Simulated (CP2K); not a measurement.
# CH2BF3 (SMILES [H]B([H])C(F)(F)F) at GFN1-xTB

What is the energy difference between two shapes of CH2BF3 at GFN1-xTB? 

Program for the calculation: CP2K 2026.2.

6 further runs of the same task are left out: 6 set aside as unsound or not needed.

## Step 1: The molecule

CH2BF3 has 7 atoms, charge 0, and is taken as a singlet. As SMILES, `[H]B([H])C(F)(F)F`. The shape is that of a GFN2-xTB optimisation.

Bond lengths: B1–C4 1.609 Å, C4–F5 1.349 Å, C4–F6 1.357 Å, C4–F7 1.348 Å, B1–H2 1.161 Å, B1–H3 1.161 Å. Angles: B1–C4–F5 115.4°, B1–C4–F6 108.3°, B1–C4–F7 115.4°, F5–C4–F6 105.8°, F5–C4–F7 105.3°, F6–C4–F7 105.8°, H2–B1–C4 117.8°, H3–B1–C4 117.8°, H2–B1–H3 124.3°.

## Step 2: Energy and forces at GFN1-xTB

File mol.inp:

```
&FORCE_EVAL
  METHOD QS
  &DFT
    &QS
      METHOD XTB
      EPS_DEFAULT 1.0E-10
      &XTB
        GFN_TYPE 1
        CHECK_ATOMIC_CHARGES F
      &END XTB
    &END QS
    &POISSON
      PERIODIC NONE
      POISSON_SOLVER ANALYTIC
    &END POISSON
    &SCF
      SCF_GUESS ATOMIC
      EPS_SCF 1.0E-06
      MAX_SCF 40
      &OT
        MINIMIZER DIIS
        PRECONDITIONER FULL_ALL
      &END OT
      &OUTER_SCF
        EPS_SCF 1.0E-06
        MAX_SCF 8
      &END OUTER_SCF
    &END SCF
    &PRINT
      &MOMENTS
        PERIODIC F
        REFERENCE COM
        MAX_MOMENT 1
      &END MOMENTS
      &MO_CUBES
        NLUMO 5
        NHOMO -1
        WRITE_CUBE F
      &END MO_CUBES
      &HIRSHFELD OFF
      &END HIRSHFELD
    &END PRINT
  &END DFT
  &SUBSYS
    &CELL
      ABC 13.2 13.4 11.9
      PERIODIC NONE
    &END CELL
    &COORD
      SCALED T
      B    0.53371288   0.55295485   0.52378571
      H    0.62160152   0.54930858   0.52417983
      H    0.48727273   0.62621082   0.51648571
      C    0.47242197   0.44920410   0.52631765
      F    0.51865455   0.37378918   0.58110252
      F    0.46043106   0.41729739   0.41889748
      F    0.37839848   0.45392948   0.57028403
    &END COORD
  &END SUBSYS
  &PRINT
    &FORCES ON
    &END FORCES
  &END PRINT
&END FORCE_EVAL

&GLOBAL
  PROJECT_NAME mol
  RUN_TYPE ENERGY_FORCE
  PRINT_LEVEL MEDIUM
&END GLOBAL
```

On the command line:

```
OMP_NUM_THREADS=1 cp2k.psmp -i mol.inp > mol.out 2>&1
```

The program printed:

```text
CP2K| version string:                                       CP2K version 2026.2
 CP2K| Input file name                                                   mol.inp

 GLOBAL| Basis set file name                                           BASIS_SET
 GLOBAL| Potential file name                                           POTENTIAL
 GLOBAL| Coordinate file name                                      __STD_INPUT__
 GLOBAL| Method name                                                        CP2K
 GLOBAL| Project name                                                        mol
 GLOBAL| Run type                                                   ENERGY_FORCE
 GLOBAL| FFT library                                                       FFTW3
 GLOBAL| Diagonalization library                                       ScaLAPACK
 GLOBAL| Global print level                                               MEDIUM
 GLOBAL| Total number of message passing processes                             1
 GLOBAL| Number of threads for this process                                    1
 GLOBAL| CPU model name                          AMD EPYC 9R45 96-Core Processor

 CELL| Volume [angstrom^3]:                                          2104.872000
 CELL| Vector a [angstrom]:      13.200     0.000     0.000   |a| =    13.200000
 CELL| Vector b [angstrom]:       0.000    13.400     0.000   |b| =    13.400000
 CELL| Vector c [angstrom]:       0.000     0.000    11.900   |c| =    11.900000
 CELL| Angle (b,c), alpha [degree]:                                    90.000000
 CELL| Angle (a,c), beta  [degree]:                                    90.000000
 CELL| Angle (a,b), gamma [degree]:                                    90.000000
 CELL| Numerically orthorhombic:                                             YES
 CELL| Periodicity                                                          NONE

 GENERATE|  Preliminary Number of Bonds generated:                             0
 GENERATE|  Achieved consistency in connectivity generation.

 xTB| Parameter file                                             xTB1_parameters
 xTB| Basis expansion STO-NG                                                   6
 xTB| Basis expansion STO-NG for Hydrogen                                      4
 xTB| Repulsive pair potential accuracy                               0.1000E-09
 xTB| Repulsive enhancement factor                                      0.000000
 xTB| Halogen interaction potential                                            T
 xTB| Halogen interaction potential cutoff radius                         20.000
 xTB| Nonbonded interactions                                                   F
 xTB| vdW potential type:                                              DFTD3(BJ)
 xTB| D3 Dispersion: Parameter                                         dftd3.dat
 xTB| Huckel constants ks kp kd                        1.850     2.250     2.000
 xTB| Huckel constants ksp k2sh                                  2.080     2.850
 xTB| Mataga-Nishimoto exponent                                            2.000
 xTB| Repulsion potential exponent                                         1.500
 xTB| Coordination number scaling kcn(s) kcn(p) kc     0.006    -0.003    -0.005
 xTB| Electronegativity scaling                                           -0.007
 xTB| Halogen potential scaling kxr kx2                          1.300     0.440
 xTB| SCC mixer:                                                       AUTO
 xTB| tblite accuracy:                                                 1.000E+00
 xTB| tblite SCC mixer damping:                                            0.400
 xTB| tblite SCC mixer iterations:                                           250
 xTB| tblite SCC mixer memory:                                               250
 xTB| tblite SCC mixer solver:                                         GVD
 xTB| tblite SCC mixer omega0:                                         1.000E-02
 xTB| tblite SCC mixer min weight:                                     1.000E+00
 xTB| tblite SCC mixer max weight:                                     1.000E+05
 xTB| tblite SCC mixer weight factor:                                  1.000E-02

 vdW POTENTIAL|                                                   Pair Potential
 vdW POTENTIAL|          DFT-D3 (Version 3.1)
 vdW POTENTIAL|          Potential Form: S. Grimme et al, JCP 132: 154104 (2010)
 vdW POTENTIAL|          BJ Damping: S. Grimme et al, JCC 32: 1456 (2011)
 vdW POTENTIAL|          Cutoff Radius [Bohr]:                             15.00
 vdW POTENTIAL|          s6 Scaling Factor:                               1.0000
 vdW POTENTIAL|          a1 Damping Factor:                               0.6300
 vdW POTENTIAL|          s8 Scaling Factor:                               2.4000
 vdW POTENTIAL|          a2 Damping Factor:                               5.0000
 vdW POTENTIAL|          Cutoff for CN calculation:                   0.1000E-05

 ATOMIC KIND INFORMATION

  1. Atomic kind: B                                     Number of atoms:       1

     Orbital Basis Set                                              Boron_STO-6G

       Number of orbital shell sets:                                           2
       Number of orbital shells:                                               2
       Number of primitive Cartesian functions:                               12
       Number of Cartesian basis functions:                                    4
       Number of spherical basis functions:                                    4
       Norm type:                                                              2

[... 119 lines left out ...]
  ----------------------------------- OT ---------------------------------------
  Minimizer      : DIIS                : direct inversion
                                         in the iterative subspace
                                         using   7 DIIS vectors
                                         safer DIIS on
  Preconditioner : FULL_ALL            : diagonalization, state selective
  Precond_solver : DEFAULT
  stepsize       :    0.15000000                  energy_gap     :    0.08000000
  eps_taylor     :   0.10000E-15                  max_taylor     :             4
  ----------------------------------- OT ---------------------------------------

  Step     Update method      Time    Convergence         Total energy    Change
  ------------------------------------------------------------------------------
     1 OT DIIS     0.15E+00    0.0     0.15576833       -19.7454373031 -1.97E+01
     2 OT DIIS     0.15E+00    0.0     0.15519987       -19.4765049024  2.69E-01
     3 OT DIIS     0.15E+00    0.0     0.05317489       -19.9433926568 -4.67E-01
[... 9 lines of this table left out ...]
    13 OT DIIS     0.15E+00    0.0     0.00000060       -19.9820934021 -6.01E-11

  *** SCF run converged in    13 steps ***

  Core Hamiltonian energy:                                    -20.10859377775842
  Repulsive potential energy:                                   0.06525763675186
  Electronic energy:                                            0.05771697705194
  DFTB3 3rd order energy:                                       0.00482289763757
  Dispersion energy:                                           -0.00129713574282
  Correction for halogen bonding:                               0.00000000000000

  Total energy:                                               -19.98209340205987

  outer SCF iter =    1 RMS gradient =   0.60E-06 energy =        -19.9820934021
  outer SCF loop converged in   1 iterations or   13 steps

 MULLIKEN POPULATION ANALYSIS

  # Atom   Element   Kind        Atomic population                    Net charge
       1     B          1                 2.730399                      0.269601
       2     H          2                 1.039556                     -0.039556
       3     H          2                 1.039583                     -0.039583
       4     C          3                 3.425891                      0.574109
       5     F          4                 7.255311                     -0.255311
       6     F          4                 7.253952                     -0.253952
       7     F          4                 7.255309                     -0.255309
 # Total charge                          30.000000                      0.000000

 TB_DIPOLE| Dipole type                                             non-periodic
 TB_DIPOLE| Ref. Point [Bohr]      11.69044829      11.20525832      11.77959895
 TB_DIPOLE| Moment [a.u.]           0.63064014       1.09280345       0.04179501
 TB_DIPOLE| Moment [Debye]          1.60292719       2.77762906       0.10623232
 TB_DIPOLE| Derivative [a.u.]       0.00000000       0.00000000       0.00000000

 -------------------------------------------------------------------------------
 ----                             MULTIGRID INFO                            ----
 -------------------------------------------------------------------------------
 total grid count     :          2756              cutoff [a.u.]            1.00

 PW_GRID| Information for grid number                                          2
 PW_GRID| Cutoff [a.u.]                                                      1.0
 PW_GRID| spherical cutoff:                                                   NO
 PW_GRID|   Bounds   1             -6       5                Points:          12
 PW_GRID|   Bounds   2             -6       5                Points:          12
 PW_GRID|   Bounds   3             -6       5                Points:          12
 PW_GRID| Volume element (a.u.^3)   8.220         Volume (a.u.^3)     14204.3805
 PW_GRID| Grid span                                                    FULLSPACE

 POISSON| Solver                                                        ANALYTIC
 POISSON| Periodicity                                                       NONE

  Eigenvalues of the occupied subspace spin            1
 ---------------------------------------------
      -0.89950278     -0.88817232     -0.88760234     -0.69355138
      -0.65612996     -0.63796184     -0.63739780     -0.59204858
      -0.57607965     -0.57571100     -0.55579092     -0.55545186
      -0.55423888     -0.52079058     -0.49953541
 Fermi Energy [eV] :  -13.593050

 ENERGY| Total FORCE_EVAL ( QS ) energy [hartree]            -19.982093402079556

 FORCES| Atomic forces [hartree/bohr]
 FORCES|   Atom     x               y               z               |f|
 FORCES|      1 -7.21916144E-03 -1.28269280E-02  7.40118387E-04   1.47375082E-02
 FORCES|      2  7.28939079E-03  1.10918350E-03  3.75131610E-05   7.37339226E-03
 FORCES|      3 -2.75570529E-03  7.15309472E-03 -5.18391916E-04   7.68305967E-03
[... 4 lines of this table left out ...]
 FORCES| Sum     1.95590072E-16  1.59594560E-16 -4.90059382E-17
 FORCES| Total atomic force                                       2.57152643E-16

 MEMORY| Estimated peak process memory [MiB]                                 203

 -------------------------------------------------------------------------------
 ----                             MULTIGRID INFO                            ----
 -------------------------------------------------------------------------------
 total grid count     :          6217              cutoff [a.u.]            1.00

 -------------------------------------------------------------------------------
 -                                                                             -
 -                                T I M I N G                                  -
 -                                                                             -
 -------------------------------------------------------------------------------
 SUBROUTINE                       CALLS  ASD         SELF TIME        TOTAL TIME
                                MAXIMUM       AVERAGE  MAXIMUM  AVERAGE  MAXIMUM
 CP2K                                 1  1.0    0.004    0.004    0.140    0.140
 qs_forces                            1  2.0    0.000    0.000    0.085    0.085
 qs_energies                          1  3.0    0.000    0.000    0.084    0.084
 scf_env_do_scf                       1  4.0    0.000    0.000    0.077    0.077
 scf_env_do_scf_inner_loop           13  5.0    0.001    0.001    0.072    0.072
 qs_scf_new_mos                      13  6.0    0.000    0.000    0.068    0.068
 qs_scf_loop_do_ot                   13  7.0    0.000    0.000    0.067    0.067
 ot_scf_mini                         13  8.0    0.000    0.000    0.065    0.065
 dbcsr_multiply_generic             308 11.1    0.004    0.004    0.060    0.060
 qs_init_subsys                       1  2.0    0.001    0.001    0.050    0.050
 qs_dispersion_pairpot_init           1  3.0    0.043    0.043    0.043    0.043
 ot_mini                             13  9.0    0.000    0.000    0.042    0.042
 qs_ot_get_derivative                13 10.0    0.000    0.000    0.033    0.033
 make_m2s                           616 12.1    0.002    0.002    0.030    0.030
 qs_ot_get_derivative_diag           12 11.0    0.000    0.000    0.025    0.025
 -------------------------------------------------------------------------------

 -------------------------------------------------------------------------------
```

It took 0.94 s on 1 thread of AMD EPYC 9R45 (Zen 5), shared host; peak memory 0.2 GiB.

(Part 1 of 2 ends here.)
